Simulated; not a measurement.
# InTeO2: a trial structure relaxed, part 4 of 4

Where does this trial cell of InTeO2 go when cell and atoms are let free?

DFT PBE, scalar-relativistic, plane waves, PAW. The steps go on from the part before.

## 6. Changing settings: xc r2scan, ecutwfc left out

input.yaml reads:

```yaml
crystal:
  lattice:
    - [4.6639568417, 0.0, 0.0]
    - [0.0, 4.6639568417, 0.0]
    - [0.0, 0.0, 3.2739832464]
  atoms:
    - { symbol: In, position: [0.5, 0.5, 0.0] }
    - { symbol: Te, position: [0.0, 0.0, 0.0] }
    - { symbol: O, position: [0.0, 0.5, 0.0] }
    - { symbol: O, position: [0.5, 0.0, 0.0] }
kpoints:
  mp_grid: { grid: [10, 10, 14] }
hamiltonian:
  xc: r2scan
scf:
  occupations: { method: gaussian, width: 0.1 }
output:
  forces: true
  eigenvalues: true
  stress: true
```

Command:

```sh
$ dft run input.yaml --threads 1 --pin off --max-ram 2560MiB --backend cpu --events-out ev --progress --plain --runs-dir out
```

Output, cut to the lines that bear on the results:

```text
Warning: RAYON_NUM_THREADS=1 ignored (pool sized by the plan → 1); use --threads N
[...]
Pseudopotentials: kind: paw
Pseudopotential: In, paw, valence charge 13, recommended cutoff 500 eV (meta_gga), In.paw
Pseudopotential: Te, paw, valence charge 16, recommended cutoff 500 eV (meta_gga), Te.paw
Pseudopotential: O, paw, valence charge 6, recommended cutoff 500 eV (meta_gga), O.paw
Functional definition: r2SCAN
[...]
Crystal: 4 atoms, lattice volume = 71.217 Å³
[...]
  atom   1  In     0.00000000    -0.00000000     0.00000000
  atom   2  Te     0.00000000     0.00000000     0.00000000
  atom   3  O      0.00000000     0.00000000     0.00000000
  atom   4  O     -0.00000000    -0.00000000     0.00000000
[...]
--- Stress (GPa, compression-positive) ---
       -4.101814       0.000000       0.000000
        0.000000      -4.101814       0.000000
        0.000000       0.000000      -2.071389
  P = ⅓ Tr σ = -3.4250 GPa (-34.250 kbar)
--- Band table (eV; the first three rows and the last of 168) ---
[... band rows left out ...]
[...]
```

It took 71 s on 1 thread of Intel Xeon at 2.50GHz (Skylake/Cascade Lake), shared host; peak memory 0.72 GiB.

| run | ending | energy change | pressure (GPa) | gap (eV) | force (eV/Å) | cycles | time |
| --- | --- | --- | --- | --- | --- | --- | --- |
| step 5 | converged | - | 0.0 | 0.00 | 0.00 | - | 4.4 min |
| variant | converged | not comparable | -3.4 | 0.00 | 0.00 | 8 | 71 s |

A change of functional puts the total energy on another scale; the pressure goes from 0.0 to -3.4 GPa. The cutoff changed too.

## 7. What came out

What follows sums up all 4 parts. Changes of volume or cell count from the first structure of part 1.

| quantity | value |
| --- | --- |
| symmetry at the end (tolerance 0.05 Å) | space group P4/mmm (No. 123) |
| conventional cell | a = 4.664 Å, b = 4.664 Å, c = 3.274 Å, α = 90.00°, β = 90.00°, γ = 90.00° |
| volume | 17.80 Å³/atom |
| energy over the elements (uncorrected; H, N, O, F and Cl as molecules) | -0.40 eV/atom |
| gap on the mesh | none (metal) |

The symmetry goes from space group Cmmm (No. 65) to space group P4/mmm (No. 123), and the volume per atom shrinks by 6.3 % from the first guess. It lies below the elements, which doesn't yet make it stable: competing phases were not computed in this session. No finished test with a distortion of lower symmetry is shown, so the end may be a saddle point. The runs treat Te without spin-orbit coupling. The final runs have no spin polarisation, so a magnetic state may lie lower.
